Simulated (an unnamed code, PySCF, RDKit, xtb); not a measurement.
# C2H9GaO: which of the isomers drawn lies lowest?, part 2 of 2

A sample of isomers of C2H9GaO is drawn. Aim: find which of them has the lowest free energy at 298.15 K, then its properties. The sample is small against all isomers, and the most stable one of this formula need not be in it.

xtb, the unnamed code and PySCF; isolated molecules. The steps go on from the part before.

## 11. c755b at CCSD(T)/def2-SVP

input.yaml

```yaml
crystal:
  periodic: [false, false, false]
  atoms:
    - {symbol: C, position_ang: [-0.964256, -0.190034, -1.341155]}
    - {symbol: C, position_ang: [0.581057, 0.356664, 0.372404]}
    - {symbol: Ga, position_ang: [-0.479538, -2.492717, 0.596960]}
    - {symbol: O, position_ang: [-0.508671, -0.448294, -0.028831]}
    - {symbol: H, position_ang: [-1.279214, 0.862741, -1.429753]}
    - {symbol: H, position_ang: [-1.823434, -0.847130, -1.523910]}
    - {symbol: H, position_ang: [-0.174273, -0.402777, -2.082189]}
    - {symbol: H, position_ang: [1.461898, 0.176125, -0.267900]}
    - {symbol: H, position_ang: [0.300689, 1.421681, 0.322241]}
    - {symbol: H, position_ang: [0.821222, 0.088425, 1.408611]}
    - {symbol: H, position_ang: [-1.951615, -2.844198, 0.146774]}
    - {symbol: H, position_ang: [-0.169808, -2.214706, 2.120114]}
    - {symbol: H, position_ang: [0.715185, -2.962890, -0.331817]}
basis:
  gaussian: {orbitals: def2-SVP}
correlation: {method: ccsd_t, frozen_orbitals: {O: 1, Ga: 9, H: 0, C: 1}}
```

Started as:

```bash
$ dft run input.yaml --threads 2 --pin off --max-ram 5220MiB --events-out events.jsonl --progress --plain --runs-dir runs
```

Log, cut to the lines that bear on the results:

```text
Warning: RAYON_NUM_THREADS=2 ignored (pool sized by the plan → 2); use --threads N
Functional definition: HF
  name "HF"
[...]
1210 factors; integrals over basis functions are off by at most 1.4e-3 eV
[...]
mean field -56564.03654224 eV, -2078.6900024464 hartree, gradient 2.4e-6 eV, S^2 0.000000; 0 other end points of the search recorded, 0 dependent functions left out
12 core orbitals not correlated: weight in the atoms' cores, before any rotation towards them, 1.000 or more for the frozen orbitals, at most 0.000 for the correlated occupied ones
reference -56564.03654224 eV, -2078.6900024464 hartree; 18, 18 occupied and 89, 89 virtual orbitals, 1210 factors
second order -19.35593055 eV of doubles, -0.00000000 eV of singles
cycle   1  -19.82169799 eV  change   -4.7e-1 eV  update   1.1e-1
[...]
cycle   8  -20.59919054 eV  change    2.6e-5 eV  update   3.4e-5
perturbative correction -0.55174567 eV, -0.0202762794 hartree
Total energy: -56585.18747845 eV, -2079.4672850155 hartree
```

Wall time 17 s (2 threads of Arm Neoverse V2, shared host); peak memory 0.65 GiB.

## 12. Putting it together

Energies in kcal/mol from c994a; G adds the thermal terms to the CCSD(T)/def2-SVP + MP2/def2-TZVPP - MP2/def2-SVP energy. The columns left of the relaxed level are at the tight-binding geometries.

```csv
label,SMILES,spin,GFN2-xTB,HF/STO-3G,r2SCAN-D4/def2-SVP,PBE0-D4/def2-SVP,HF/def2-SVP,MP2/def2-SVP,CCSD(T)/def2-SVP + MP2/def2-TZVPP - MP2/def2-SVP,G,share at equilibrium,T1
c994a,[CH3][GaH-]([CH3])[OH2+],singlet,0.0,0.0,0.0,0.0,0.0,0.0,0.0,0.0,100.0 %,0.010
c771a,C[CH2][GaH2-][OH2+],singlet,-3.2,5.9,8.4,7.9,7.4,8.1,10.7,11.6,< 0.1 %,0.010
c771b,C[CH2][GaH2-][OH2+],singlet,-2.9,5.7,8.9,8.7,7.9,9.0,11.4,12.5,< 0.1 %,0.010
c363b,C[OH+][GaH2-][CH3],singlet,-3.3,-2.0,14.7,15.3,12.0,17.2,18.6,19.5,< 0.1 %,0.010
c755b,C[O+](C)[GaH3-],singlet,-10.3,-3.8,25.8,27.5,22.4,30.5,33.1,35.9,< 0.1 %,0.010
```

Lowest found: c994a, `[CH3][GaH-]([CH3])[OH2+]`, a singlet. Bond lengths: C1–Ga3 1.989 Å, C2–Ga3 1.976 Å, Ga3–O4 2.210 Å, C1–H5 1.103 Å, C1–H6 1.103 Å, C1–H7 1.103 Å, Ga3–H8 1.593 Å, C2–H9 1.101 Å, C2–H10 1.103 Å, C2–H11 1.101 Å, O4–H12 0.966 Å, O4–H13 0.966 Å. Some angles: C1–Ga3–C2 119.5°, C1–Ga3–O4 95.0°, C2–Ga3–O4 100.7°, C1–Ga3–H8 117.6°, C2–Ga3–H8 119.2°, O4–Ga3–H8 93.5°, Ga3–C1–H5 113.1°, Ga3–C1–H6 112.1°, Ga3–C1–H7 109.6°, Ga3–C2–H9 111.6°.

```xyz
13

C    -1.4637   -0.3774   -1.4390
C    -0.4123   -0.7098    1.8039
Ga   -0.0588   -0.1331   -0.0527
O     1.2062   -1.7998   -0.7649
H    -1.0831   -0.2600   -2.4670
H    -1.9601   -1.3591   -1.3588
H    -2.2508    0.3840   -1.3074
H     1.0628    0.9640   -0.3258
H    -1.0041   -1.6381    1.8348
H    -0.9856    0.0653    2.3394
H     0.5192   -0.8736    2.3676
H     2.0720   -1.4399   -0.9956
H     0.8298   -2.1204   -1.5946
```

## 13. Density, orbitals and dipole (PBE0/def2-TZVPD)

input.yaml

```yaml
crystal:
  periodic: [false, false, false]
  atoms:
    - {symbol: C, position_ang: [-1.463739, -0.377446, -1.439003]}
    - {symbol: C, position_ang: [-0.412322, -0.709779, 1.803943]}
    - {symbol: Ga, position_ang: [-0.058792, -0.133105, -0.052703]}
    - {symbol: O, position_ang: [1.206240, -1.799827, -0.764902]}
    - {symbol: H, position_ang: [-1.083082, -0.260021, -2.467039]}
    - {symbol: H, position_ang: [-1.960058, -1.359110, -1.358786]}
    - {symbol: H, position_ang: [-2.250770, 0.383995, -1.307368]}
    - {symbol: H, position_ang: [1.062823, 0.964014, -0.325813]}
    - {symbol: H, position_ang: [-1.004085, -1.638127, 1.834826]}
    - {symbol: H, position_ang: [-0.985583, 0.065300, 2.339389]}
    - {symbol: H, position_ang: [0.519171, -0.873598, 2.367629]}
    - {symbol: H, position_ang: [2.072025, -1.439872, -0.995552]}
    - {symbol: H, position_ang: [0.829767, -2.120441, -1.594634]}
basis:
  gaussian:
    orbitals: def2-TZVPD
magnetization:
  spin_polarized: false
hamiltonian:
  xc: {name: PBE0}
output:
  forces: true
  orbitals: {seedname: orbitals}
```

Started as:

```bash
$ dft run input.yaml --threads 2 --pin off --max-ram 5220MiB --events-out events.jsonl --progress --plain --runs-dir runs
```

Log, cut to the lines that bear on the results:

```text
Warning: RAYON_NUM_THREADS=2 ignored (pool sized by the plan → 2); use --threads N
[... 2 set-up lines as earlier in the session ...]
[...]
1415 factors; their error is unknown
[...]
mean field -56636.16195509 eV, -2081.3405624802 hartree, gradient 1.2e-5 eV, S^2 0.000000; 0 other end points of the search recorded, 0 dependent functions left out
[...]
reference -56636.16200262 eV, -2081.3405642267 hartree; 30, 30 occupied and 219, 219 virtual orbitals, 1415 factors
Total energy: -56636.16200262 eV, -2081.3405642267 hartree
Atom 0 at    -1.463739    -0.377446    -1.439003 Å, force    -0.238867    -0.019280    -0.202047 eV/Å
Atom 1 at    -0.412322    -0.709779     1.803943 Å, force    -0.044681    -0.095247     0.292184 eV/Å
Atom 2 at    -0.058792    -0.133105    -0.052703 Å, force    -0.071535     0.106058    -0.004110 eV/Å
Atom 3 at     1.206240    -1.799827    -0.764902 Å, force     0.143937    -0.066892    -0.212851 eV/Å
Atom 4 at    -1.083082    -0.260021    -2.467039 Å, force    -0.088888    -0.033592     0.261542 eV/Å
Atom 5 at    -1.960058    -1.359110    -1.358786 Å, force     0.126405     0.243115    -0.025106 eV/Å
Atom 6 at    -2.250770     0.383995    -1.307368 Å, force     0.188722    -0.189610    -0.037046 eV/Å
Atom 7 at     1.062823     0.964014    -0.325813 Å, force     0.011584    -0.023211     0.007111 eV/Å
Atom 8 at    -1.004085    -1.638127     1.834826 Å, force     0.152374     0.233574     0.002048 eV/Å
Atom 9 at    -0.985583     0.065300     2.339389 Å, force     0.140669    -0.192037    -0.131394 eV/Å
Atom 10 at     0.519171    -0.873598     2.367629 Å, force    -0.238402     0.038673    -0.138646 eV/Å
Atom 11 at     2.072025    -1.439872    -0.995552 Å, force    -0.088118    -0.022923     0.070486 eV/Å
Atom 12 at     0.829767    -2.120441    -1.594634 Å, force     0.006800     0.021372     0.117829 eV/Å
Dipole moment:     0.351810    -0.394719    -0.435506 e Å
```

Wall time 9.3 s (2 threads of Arm Neoverse V2, shared host); peak memory 0.76 GiB.

## 14. Electronic excitations (TD-PBE0/def2-SVPD)

An in-house driver calls PySCF's response routines at TD-PBE0/def2-SVPD; it has no typed input.

Log:

```text
coarse grid: 45208 points
cycle   1  E = -2080.8093317754  dE = -5.608e-01  |g| = 7.866e-01  |ddm| = 3.913e+00
cycle   2  E = -2080.7272953065  dE =  8.204e-02  |g| = 1.035e+00  |ddm| = 1.644e+00
cycle   3  E = -2080.9249287576  dE = -1.976e-01  |g| = 7.715e-02  |ddm| = 9.349e-01
cycle   4  E = -2080.9259929135  dE = -1.064e-03  |g| = 3.278e-02  |ddm| = 9.360e-02
cycle   5  E = -2080.9262078803  dE = -2.150e-04  |g| = 4.652e-03  |ddm| = 3.416e-02
cycle   6  E = -2080.9262124739  dE = -4.594e-06  |g| = 1.414e-03  |ddm| = 7.626e-03
final grid: 95264 points
cycle   7  E = -2080.9262804657  dE =  1.129e-08  |g| = 1.727e-03  |ddm| = 7.681e-03
cycle   8  E = -2080.9262801908  dE =  2.748e-07  |g| = 2.241e-03  |ddm| = 4.302e-03
cycle   9  E = -2080.9262809266  dE = -7.357e-07  |g| = 1.086e-04  |ddm| = 2.359e-03
cycle  10  E = -2080.9262809293  dE = -2.724e-09  |g| = 2.486e-05  |ddm| = 1.413e-04
cycle  11  E = -2080.9262809294  dE = -1.305e-10  |g| = 2.793e-06  |ddm| = 2.549e-05
converged SCF energy = -2080.9262809294

Static polarisability (au): isotropic 65.654, principal 58.564 65.879 72.520

Singlet excitations
state   eV       nm        f      main configurations
  1   5.5479    223.5   0.00237   H->L 0.96
  2   5.6696    218.7   0.00806   H-1->L 0.95
  3   6.5062    190.6   0.05035   H->L+1 0.96
  4   6.7240    184.4   0.02259   H-1->L+1 0.94
  5   7.2060    172.1   0.02585   H->L+2 0.94
  6   7.3701    168.2   0.09506   H-1->L+2 0.97
  7   7.5536    164.1   0.07073   H->L+3 0.92
  8   7.6143    162.8   0.14042   H-1->L+3 0.96

Triplet excitations (Tamm-Dancoff, eV): 5.4474 5.4804 6.2699
```

The roots found:

```csv
excited state,energy (eV),strength
1,5.548,0.0024
2,5.670,0.0081
3,6.506,0.0503
4,6.724,0.0226
5,7.206,0.0259
6,7.370,0.0951
7,7.554,0.0707
8,7.614,0.1404
```

## 15. NMR shieldings (GIAO PBE0/pcSseg-1)

An in-house driver calls PySCF's response routines at GIAO PBE0/pcSseg-1; it has no typed input.

Log:

```text
coarse grid: 45208 points
cycle   1  E = -2080.8982431901  dE = -5.774e-01  |g| = 1.145e+00  |ddm| = 3.020e+00
cycle   2  E = -2080.7939064269  dE =  1.043e-01  |g| = 1.384e+00  |ddm| = 1.295e+00
cycle   3  E = -2081.0531728802  dE = -2.593e-01  |g| = 1.020e-01  |ddm| = 8.131e-01
cycle   4  E = -2081.0546070553  dE = -1.434e-03  |g| = 4.779e-02  |ddm| = 8.254e-02
cycle   5  E = -2081.0550064278  dE = -3.994e-04  |g| = 6.317e-03  |ddm| = 3.149e-02
cycle   6  E = -2081.0550145334  dE = -8.106e-06  |g| = 1.392e-03  |ddm| = 6.834e-03
final grid: 95264 points
cycle   7  E = -2081.0550678893  dE =  1.513e-08  |g| = 1.677e-03  |ddm| = 2.598e-03
cycle   8  E = -2081.0550676600  dE =  2.294e-07  |g| = 2.213e-03  |ddm| = 2.547e-03
cycle   9  E = -2081.0550683349  dE = -6.750e-07  |g| = 1.071e-04  |ddm| = 1.318e-03
cycle  10  E = -2081.0550683376  dE = -2.660e-09  |g| = 2.463e-05  |ddm| = 1.027e-04
cycle  11  E = -2081.0550683377  dE = -1.355e-10  |g| = 1.809e-06  |ddm| = 1.890e-05
converged SCF energy = -2081.0550683377

GIAO shielding tensors (ppm)
atom      isotropic    diamagn.    paramagn.     s11        s22        s33       span
  0 C      190.157     253.550     -63.393    179.771    192.818    197.882     18.111
  1 C      190.214     253.091     -62.877    180.466    191.793    198.383     17.917
  2 Ga    1294.385    2639.623   -1345.238   1176.758   1315.242   1391.154    214.396
  3 O      313.140     386.679     -73.539    276.507    309.634    353.279     76.772
  4 H       31.625      31.186       0.439     27.156     28.681     39.039     11.883
  5 H       31.559      30.926       0.633     27.324     29.010     38.343     11.018
  6 H       31.500      30.608       0.892     26.780     28.170     39.549     12.769
  7 H       26.224      30.157      -3.933     20.135     22.340     36.196     16.061
  8 H       31.380      30.425       0.954     26.745     29.069     38.326     11.581
  9 H       31.678      30.462       1.216     27.100     28.248     39.687     12.588
 10 H       31.279      30.460       0.819     26.611     28.412     38.815     12.203
 11 H       29.103      29.703      -0.600     20.674     24.112     42.522     21.847
 12 H       29.653      29.951      -0.298     20.987     26.402     41.570     20.583
```

Isotropic shieldings, averaged over atoms that the bond graph makes equivalent (absolute, not shifts):

```csv
atoms,shielding (ppm)
"C1, C2",190.2
Ga3,1294.4
O4,313.1
"H5, H6, H7, H9, H10, H11",31.50
H8,26.22
"H12, H13",29.38
```

## 16. The cation at the same geometry (PBE0/def2-TZVPD)

input.yaml, as its differences from that of step 13:

```diff
@@ -17,10 +17,5 @@
 basis:
-  gaussian:
-    orbitals: def2-TZVPD
-magnetization:
-  spin_polarized: false
-hamiltonian:
-  xc: {name: PBE0}
-output:
-  forces: true
-  orbitals: {seedname: orbitals}
+  gaussian: {orbitals: def2-TZVPD}
+total_charge: 1
+magnetization: {spin_polarized: true, initial_magnetization: 1}
+hamiltonian: {xc: pbe0}
```

Started as:

```bash
$ dft run input.yaml --threads 2 --pin off --max-ram 5220MiB --events-out events.jsonl --progress --plain --runs-dir runs
```

Log:

```text
Warning: RAYON_NUM_THREADS=2 ignored (pool sized by the plan → 2); use --threads N
[... 2 set-up lines as earlier in the session ...]
  parameter a = 0.25
  parameter kappa = 0.804
  parameter beta = 0.06672455060314922
  exchange = (1 - a)*pbe_x(kappa = kappa, mu = beta*pi^2/3) + a*exact_x
  correlation = pbe_c(beta = beta)
1415 factors; their error is unknown
mean field evaluation 1: about -56602.6697 eV, gradient 7.8e1 eV
mean field evaluation 2: about -56570.4734 eV, gradient 1.1e2 eV
mean field evaluation 4: about -56626.4144 eV, gradient 7.3e0 eV
mean field evaluation 8: about -56626.6517 eV, gradient 6.5e-1 eV
mean field evaluation 16: about -56626.9106 eV, gradient 9.9e-2 eV
mean field evaluation 32: about -56626.5208 eV, gradient 6.8e0 eV
mean field -56627.06504798 eV, -2081.0062573099 hartree, gradient 7.5e-6 eV, S^2 0.761651; 3 other end points of the search recorded, 0 dependent functions left out
reference -56627.06508811 eV, -2081.0062587848 hartree; 30, 29 occupied and 219, 220 virtual orbitals, 1415 factors
Total energy: -56627.06508811 eV, -2081.0062587848 hartree
```

It took 31 s on 2 threads of Arm Neoverse V2, shared host; peak memory 0.94 GiB.

Difference from the parent: 9.10 eV.

## 17. The anion at the same geometry (PBE0/def2-TZVPD)

input.yaml

```yaml
crystal:
  periodic: [false, false, false]
  atoms:
    - symbol: C
      position_ang: [-1.463739, -0.377446, -1.439003]
    - symbol: C
      position_ang: [-0.412322, -0.709779, 1.803943]
    - symbol: Ga
      position_ang: [-0.058792, -0.133105, -0.052703]
    - symbol: O
      position_ang: [1.206240, -1.799827, -0.764902]
    - symbol: H
      position_ang: [-1.083082, -0.260021, -2.467039]
    - symbol: H
      position_ang: [-1.960058, -1.359110, -1.358786]
    - symbol: H
      position_ang: [-2.250770, 0.383995, -1.307368]
    - symbol: H
      position_ang: [1.062823, 0.964014, -0.325813]
    - symbol: H
      position_ang: [-1.004085, -1.638127, 1.834826]
    - symbol: H
      position_ang: [-0.985583, 0.065300, 2.339389]
    - symbol: H
      position_ang: [0.519171, -0.873598, 2.367629]
    - symbol: H
      position_ang: [2.072025, -1.439872, -0.995552]
    - symbol: H
      position_ang: [0.829767, -2.120441, -1.594634]
basis:
  gaussian:
    orbitals: def2-TZVPD
total_charge: -1
magnetization:
  spin_polarized: true
  initial_magnetization: 1
hamiltonian:
  xc: pbe0
scf:
  lower_state_search: off
```

Started as:

```bash
$ dft run input.yaml --threads 2 --pin off --max-ram 5220MiB --events-out events.jsonl --progress --plain --runs-dir runs
```

Log, cut to the lines that bear on the results:

```text
Warning: RAYON_NUM_THREADS=2 ignored (pool sized by the plan → 2); use --threads N
[... 2 set-up lines as earlier in the session ...]
[...]
1415 factors; their error is unknown
[...]
mean field -56635.75400490 eV, -2081.3255705871 hartree, gradient 8.7e-6 eV, S^2 0.750283; 0 other end points of the search recorded, 0 dependent functions left out
reference -56635.75405497 eV, -2081.3255724273 hartree; 31, 30 occupied and 218, 219 virtual orbitals, 1415 factors
Total energy: -56635.75405497 eV, -2081.3255724273 hartree
Checks for a lower state left out: stability, starts, cluster_reference, orbital_swaps, neighbouring_geometries, increment
```

Run time: 11 s. Hardware: 2 threads of Arm Neoverse V2, shared host; peak memory 0.82 GiB.

Parent less the species with the added electron: -0.41 eV. The extra electron isn't bound at this geometry, so the number measures the basis, not the molecule.

## 18. The triplet at the same geometry (PBE0/def2-TZVPD)

input.yaml, as its differences from that of step 17:

```diff
@@ -32,9 +32,6 @@
     orbitals: def2-TZVPD
-total_charge: -1
+hamiltonian:
+  xc: {name: PBE0}
 magnetization:
   spin_polarized: true
-  initial_magnetization: 1
-hamiltonian:
-  xc: pbe0
-scf:
-  lower_state_search: off
+  initial_magnetization: 2
```

Started as:

```bash
$ dft run input.yaml --threads 2 --pin off --max-ram 5220MiB --events-out events.jsonl --progress --plain --runs-dir runs
```

Log, cut to the lines that bear on the results:

```text
Warning: RAYON_NUM_THREADS=2 ignored (pool sized by the plan → 2); use --threads N
[... 2 set-up lines as earlier in the session ...]
[...]
1415 factors; their error is unknown
[...]
mean field -56630.50666693 eV, -2081.1327344735 hartree, gradient 2.0e-6 eV, S^2 2.008967; 16 other end points of the search recorded, 0 dependent functions left out
reference -56630.50673177 eV, -2081.1327368563 hartree; 31, 29 occupied and 218, 220 virtual orbitals, 1415 factors
Total energy: -56630.50673177 eV, -2081.1327368563 hartree
```

Run time: 1.8 min. Hardware: 2 threads of Arm Neoverse V2, shared host; peak memory 1.3 GiB.

It lies 5.66 eV above the singlet.

## 19. Summary of results

What follows sums up all 2 parts.

| quantity | value |
| --- | --- |
| lowest structure found | [CH3][GaH-]([CH3])[OH2+], singlet |
| next finalist | C[CH2][GaH2-][OH2+], singlet, 11.6 kcal/mol higher in G |
| share at equilibrium, among the finalists | 100.0 % |
| funnel | 16 starts, 9 minima at GFN2-xTB, 10 screening runs, 5 relaxed, 5 ranked |
| dipole moment (PBE0/def2-TZVPD) | 3.29 D |
| HOMO energy (PBE0/def2-TZVPD) | -7.12 eV |
| LUMO energy (PBE0/def2-TZVPD) | -0.73 eV |
| HOMO–LUMO gap (PBE0/def2-TZVPD) | 6.40 eV |
| lowest excitation (TD-PBE0/def2-SVPD) | 5.55 eV (f = 0.002) |
| strongest of the states computed, same level | 7.61 eV (f = 0.140) |
| lowest triplet excitation, same level, Tamm-Dancoff | 5.45 eV |
| vertical ionisation energy | 9.10 eV |
| vertical electron affinity | -0.41 eV (unbound: the value depends on the basis) |
| vertical triplet less singlet | +5.66 eV |

What this shows: The lowest structure found is `[CH3][GaH-]([CH3])[OH2+]`. Among the finalists first place is clear (11.6 kcal/mol); structures outside the list aren't covered. r2SCAN-D4/def2-SVP, PBE0-D4/def2-SVP, HF/def2-SVP and MP2/def2-SVP already put its bonding pattern lowest among the structures in one piece; GFN2-xTB favours the singlet CC[OH+][GaH3-] (c988a, not a finalist); HF/STO-3G favours the singlet CC[OH+][GaH3-] (c988c, not a finalist). One minimum inside the window was never screened. Lowest found is not proven lowest: the search is finite, and each finalist counts with one conformer. Patterns outside the rules of the enumeration were met only by chance.
